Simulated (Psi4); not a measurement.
# U-wB97M-V/def2-TZVPP run of GeH2Cl (SMILES [Cl][GeH2])

What is the energy change on altering one bond length of GeH2Cl at U-wB97M-V/def2-TZVPP? 

The calculation is run with Psi4 1.11.

1 further run of the same task is left out (set aside as unsound or not needed).

## Step 1: The molecule

GeH2Cl has 4 atoms, charge 0, and is taken as a doublet. As SMILES, `[Cl][GeH2]`. Geometry: relaxed at PBE0-D4/def2-TZVP.

Bond lengths: Cl1–Ge2 2.156 Å, Ge2–H3 1.546 Å, Ge2–H4 1.546 Å. Angles: Cl1–Ge2–H3 106.8°, Cl1–Ge2–H4 106.8°, H3–Ge2–H4 112.3°.

## Step 2: The energy at U-wB97M-V/def2-TZVPP

File run.py:

```python
import numpy as np
from ase.calculators.psi4 import Psi4
from ase import Atoms

mol = Atoms(['Cl', 'Ge', 'H', 'H'], positions=[
    [-1.562900, 0.305200, 0.993500],
    [0.106700, -0.451100, -0.141600],
    [0.072700, 0.259600, -1.514200],
    [1.383400, -0.113700, 0.662300],
])
calc = Psi4(atoms=mol, method='wb97m-v', basis='def2-TZVPP', memory='1600MB', num_threads=1, charge=0, multiplicity=2, label='psi4-calc', reference='uks')
calc.psi4.set_options({'puream': True, 'e_convergence': 1e-09, 'd_convergence': 1e-08, 'scf_type': 'pk', 'dft_radial_points': 99, 'dft_spherical_points': 590, 'maxiter': 200})
mol.calc = calc

print(f'energy: {mol.get_potential_energy():.6f} eV')
```

Command:

```
$ python run.py
```

psi4-calc.dat:

```text
=> Loading Basis Set <=

    Name: DEF2-TZVPP
    Role: ORBITAL
    Keyword: BASIS

         ---------------------------------------------------------
                                   SCF
                              UKS Reference
                        1 Threads,   1525 MiB Core
         ---------------------------------------------------------

  ==> Geometry <==

    Molecular point group: c1
    Full point group: C1

    Geometry (in Angstrom), charge = 0, multiplicity = 2:

       Center              X                  Y                   Z               Mass
    ------------   -----------------  -----------------  -----------------  -----------------
         CL          -1.154463426211     0.508312299335     0.782367891018    34.968852682000
         GE           0.515136573789    -0.247987700665    -0.352732108982    73.921177761000
         H            0.481136573789     0.462712299335    -1.725332108982     1.007825032230
         H            1.791836573789     0.089412299335     0.451167891018     1.007825032230

  Running in c1 symmetry.

  Rotational constants: A =      3.85721  B =      0.14790  C =      0.14500 [cm^-1]
  Rotational constants: A = 115636.26326  B =   4433.91740  C =   4347.12679 [MHz]
  Nuclear repulsion =  161.647276263878894

  Charge       = 0
  Multiplicity = 2
  Electrons    = 51
  Nalpha       = 26
  Nbeta        = 25

  ==> Algorithm <==

  SCF Algorithm Type is PK.
  DIIS enabled.
  MOM disabled.
  Fractional occupation disabled.
  Guess Type is SAD.
  Energy threshold   = 1.00e-09
  Density threshold  = 1.00e-08
  Integral threshold = 1.00e-12

  ==> Primary Basis <==

  Basis Set: DEF2-TZVPP
    Blend: DEF2-TZVPP
    Number of shells: 42
    Number of basis functions: 118
    Number of Cartesian functions: 133
    Spherical Harmonics?: true
    Max angular momentum: 3

  ==> DFT Potential <==

   => LibXC <=

    Version 7.1.2

   => Composite Functional: WB97M-V <=

    wB97M-V Hyb-GGA Exchange-Correlation Functional

    Deriv               =              1
    GGA                 =           TRUE
    Meta                =           TRUE

    Exchange Hybrid     =           TRUE
    MP2 Hybrid          =          FALSE

   => Exchange-Correlation Functionals <=

    1.0000   wB97M-V exchange-correlation functional

   => Exact (HF) Exchange <=

    0.8500            HF,LR [omega = 0.3000]
    0.1500               HF

   => LibXC Density Thresholds  <==

    XC_HYB_MGGA_XC_WB97M_V:  1.00E-13

   => VV10 Non-Local Parameters <=

    VV10 B              =     6.0000E+00
    VV10 C              =     1.0000E-02

   => Molecular Quadrature <=

    Radial Scheme          =       TREUTLER
    Pruning Scheme         =           NONE
    Nuclear Scheme         =       TREUTLER

    Blocking Scheme        =         OCTREE
    BS radius alpha        =              1
    Pruning alpha          =              1
    Radial Points          =             99
    Spherical Points       =            590
    Total Points           =         219888
    Total Blocks           =           1645
    Max Points             =            256
    Max Functions          =            116
    Weights Tolerance      =       1.00E-15

  ==> Integral Setup <==

  Using in-core PK algorithm.
   Calculation information:
      Number of atoms:                   4
      Number of AO shells:              42
      Number of primitives:             81
      Number of atomic orbitals:       133
      Number of basis functions:       118

      Integral cutoff                 1.00e-12
      Number of threads:                 1

  Performing in-core PK
  Using 73952193 doubles for integral storage.
  We computed 357754 shell quartets total.
  Whereas there are 408156 unique shell quartets.

  Computing range-separated integrals for PK
  We computed 357754 wK shell quartets total.
  Whereas there are 408156 wK unique shell quartets.

  ==> DiskJK: Disk-Based J/K Matrices <==

    J tasked:                  Yes
    K tasked:                  Yes
    wK tasked:                 Yes
    Omega:               3.000E-01
    Memory [MiB]:             1029
    Schwarz Cutoff:          1E-12

  Cached 7.7% of DFT collocation blocks in 0.109 [GiB].

  Minimum eigenvalue in the overlap matrix is 6.3323338913E-03.
  Reciprocal condition number of the overlap matrix is 1.4143040813E-03.
    Using symmetric orthogonalization.

  ==> Pre-Iterations <==

  SCF Guess: Superposition of Atomic Densities via on-the-fly atomic UHF (no occupation information).

   -------------------------
    Irrep   Nso     Nmo
   -------------------------
     A        118     118
   -------------------------
    Total     118     118
   -------------------------

  ==> Iterations <==

                        Total Energy        Delta E     RMS |[F,P]|

   @UKS iter SAD: -2534.71530442567655   -2.53472e+03   0.00000e+00
   @UKS iter   1: -2536.68478067911155   -1.96948e+00   2.57960e-02 DIIS/ADIIS
   @UKS iter   2: -2535.02562202730223    1.65916e+00   4.25895e-02 DIIS/ADIIS
   @UKS iter   3: -2538.24795483603111   -3.22233e+00   2.11476e-03 DIIS/ADIIS
   @UKS iter   4: -2538.26367312776074   -1.57183e-02   3.61254e-04 DIIS/ADIIS
   @UKS iter   5: -2538.26514005035096   -1.46692e-03   1.64913e-04 DIIS/ADIIS
   @UKS iter   6: -2538.26554074051728   -4.00690e-04   5.28300e-05 DIIS
   @UKS iter   7: -2538.26568739684353   -1.46656e-04   1.47144e-05 DIIS
   @UKS iter   8: -2538.26569883222464   -1.14354e-05   4.72785e-06 DIIS
   @UKS iter   9: -2538.26569950113526   -6.68911e-07   1.76457e-06 DIIS
   @UKS iter  10: -2538.26569955819059   -5.70553e-08   4.52828e-07 DIIS
   @UKS iter  11: -2538.26569956415051   -5.95992e-09   1.17830e-07 DIIS
   @UKS iter  12: -2538.26569956467165   -5.21140e-10   5.10233e-08 DIIS
   @UKS iter  13: -2538.26569956476487   -9.32232e-11   1.99771e-08 DIIS
   @UKS iter  14: -2538.26569956477897   -1.40972e-11   4.31176e-09 DIIS
  Energy and wave function converged.

  ==> Post-Iterations <==

   Electrons on quadrature grid:
      Nalpha   =   25.9999999299 ; deviation = -7.010e-08
      Nbeta    =   24.9999999380 ; deviation = -6.196e-08
      Ntotal   =   50.9999998679 ; deviation = -1.321e-07

   @Spin Contamination Metric:   1.683503605E-03
   @S^2 Expected:                7.500000000E-01
   @S^2 Observed:                7.516835036E-01
   @S   Expected:                5.000000000E-01
   @S   Observed:                5.000000000E-01

    Orbital Energies [Eh]
    ---------------------

    Alpha Occupied:

       1A   -399.372734     2A   -101.862363     3A    -50.099746
       4A    -44.505277     5A    -44.503915     6A    -44.502711
       7A     -9.635392     8A     -7.338114     9A     -7.333653
      10A     -7.332437    11A     -6.433192    12A     -4.570355
      13A     -4.567865    14A     -4.564311    15A     -1.365463
      16A     -1.363882    17A     -1.361251    18A     -1.360252
      19A     -1.358862    20A     -0.938513    21A     -0.672055
      22A     -0.482647    23A     -0.477220    24A     -0.439645
      25A     -0.409917    26A     -0.317371

    Alpha Virtual:

      27A      0.058920    28A      0.092832    29A      0.115142
      30A      0.210503    31A      0.242799    32A      0.255051
      33A      0.262441    34A      0.287445    35A      0.293736
      36A      0.356240    37A      0.395108    38A      0.410247
      39A      0.431661    40A      0.460335    41A      0.462611
      42A      0.489284    43A      0.512792    44A      0.560317
      45A      0.589842    46A      0.625677    47A      0.660750
      48A      0.685842    49A      0.741410    50A      0.854029
      51A      0.897596    52A      0.899149    53A      0.960778
      54A      0.975218    55A      1.008468    56A      1.014781
      57A      1.101635    58A      1.139764    59A      1.197581
      60A      1.269195    61A      1.270209    62A      1.296499
      63A      1.367780    64A      1.407778    65A      1.414962
      66A      1.535897    67A      1.541914    68A      1.848267
      69A      1.851308    70A      1.933466    71A      1.950439
      72A      1.966162    73A      2.182905    74A      2.183182
      75A      2.203753    76A      2.204427    77A      2.309211
      78A      2.316376    79A      2.318426    80A      2.390594
      81A      2.399466    82A      2.455217    83A      2.467981
      84A      2.612715    85A      2.703921    86A      2.707608
      87A      2.802612    88A      2.839358    89A      2.875977
      90A      3.227542    91A      3.278973    92A      3.289227
      93A      3.353285    94A      3.492038    95A      3.553010
      96A      3.567775    97A      3.625203    98A      3.768160
      99A      3.785507   100A      3.819633   101A      3.945346
     102A      3.992578   103A      4.003686   104A      4.055237
     105A      4.343821   106A      4.475191   107A      4.821382
     108A      4.997409   109A      6.244578   110A      8.174352
     111A      8.179770   112A      8.251503   113A      8.269296
     114A      8.290389   115A     10.895343   116A     10.906382
     117A     11.165295   118A     25.138872

    Beta Occupied:

       1A   -399.371253     2A   -101.861507     3A    -50.099285
       4A    -44.503712     5A    -44.502635     6A    -44.502219
       7A     -9.634649     8A     -7.336828     9A     -7.331912
      10A     -7.331663    11A     -6.431239    12A     -4.568035
      13A     -4.564811    14A     -4.563627    15A     -1.362977
      16A     -1.360016    17A     -1.359742    18A     -1.357420
      19A     -1.356478    20A     -0.933976    21A     -0.646983
      22A     -0.473027    23A     -0.466489    24A     -0.427210
      25A     -0.404905

    Beta Virtual:

      26A     -0.053863    27A      0.067040    28A      0.097801
      29A      0.129606    30A      0.214063    31A      0.244732
      32A      0.263269    33A      0.268150    34A      0.291172
      35A      0.296583    36A      0.367977    37A      0.398429
      38A      0.420977    39A      0.434857    40A      0.461052
      41A      0.465619    42A      0.499116    43A      0.515831
      44A      0.564188    45A      0.592717    46A      0.632093
      47A      0.663984    48A      0.691623    49A      0.751395
      50A      0.863730    51A      0.903599    52A      0.905909
      53A      0.980227    54A      1.004815    55A      1.025225
      56A      1.028792    57A      1.113020    58A      1.151420
      59A      1.223303    60A      1.284820    61A      1.285360
      62A      1.322252    63A      1.385166    64A      1.427231
      65A      1.427553    66A      1.548360    67A      1.554038
      68A      1.851625    69A      1.855031    70A      1.937875
      71A      1.952063    72A      1.970487    73A      2.186685
      74A      2.186877    75A      2.208124    76A      2.210283
      77A      2.315515    78A      2.321071    79A      2.321414
      80A      2.399836    81A      2.402624    82A      2.488001
      83A      2.498359    84A      2.630952    85A      2.719881
      86A      2.727529    87A      2.826804    88A      2.848307
      89A      2.884551    90A      3.247392    91A      3.298577
      92A      3.310765    93A      3.374103    94A      3.529590
      95A      3.582620    96A      3.603351    97A      3.655798
      98A      3.794793    99A      3.811240   100A      3.843063
     101A      3.973977   102A      4.013873   103A      4.029636
     104A      4.077847   105A      4.375588   106A      4.499055
     107A      4.825116   108A      5.018705   109A      6.254330
     110A      8.175120   111A      8.180682   112A      8.252553
     113A      8.269531   114A      8.291121   115A     10.898526
     116A     10.906928   117A     11.166586   118A     25.139777

    Final Occupation by Irrep:
              A
    DOCC [    25 ]
    SOCC [     1 ]
    NA   [    26 ]
    NB   [    25 ]

  @UKS Final Energy: -2538.26569956477897

   => Energetics <=

    Nuclear Repulsion Energy =            161.6472762638788936
    One-Electron Energy =               -3853.1898060545308908
    Two-Electron Energy =                1238.2987692548103951
    DFT Exchange-Correlation Energy =     -85.2345560243003746
    Empirical Dispersion Energy =           0.0000000000000000
    VV10 Nonlocal Energy =                  0.2126169953632042
    Total Energy =                      -2538.2656995647789699

  UHF NO Occupations:
  HONO-2 :   24  A 1.9998488
  HONO-1 :   25  A 1.9994837
  HONO-0 :   26  A 1.0000000
  LUNO+0 :   27  A 0.0005163
  LUNO+1 :   28  A 0.0001512
  LUNO+2 :   29  A 0.0000739
  LUNO+3 :   30  A 0.0000538

Computation Completed

Properties will be evaluated at   0.000000,   0.000000,   0.000000 [a0]

Properties computed using the SCF density matrix

 Multipole Moments:

 ------------------------------------------------------------------------------------
     Multipole            Electronic (a.u.)      Nuclear  (a.u.)        Total (a.u.)
 ------------------------------------------------------------------------------------

 L = 1.  Multiply by 2.5417464519 to convert [e a0] to [Debye]
 Dipole X            :          2.1943829           -1.6412928            0.5530901
 Dipole Y            :         -2.6365583            2.3769490           -0.2596093
 Dipole Z            :         -1.7733939            1.3958697           -0.3775242
 Magnitude           :                                                    0.7182131

 ------------------------------------------------------------------------------------

	total time  =         65 seconds =       1.08 minutes
```

Standard output:

```text
energy: -69069.727783 eV
```

Run time: 67 s. Hardware: 1 thread of Intel Xeon 6975P-C (Granite Rapids), shared host; peak memory 0.95 GiB.

(Continued in part 2 of 2.)
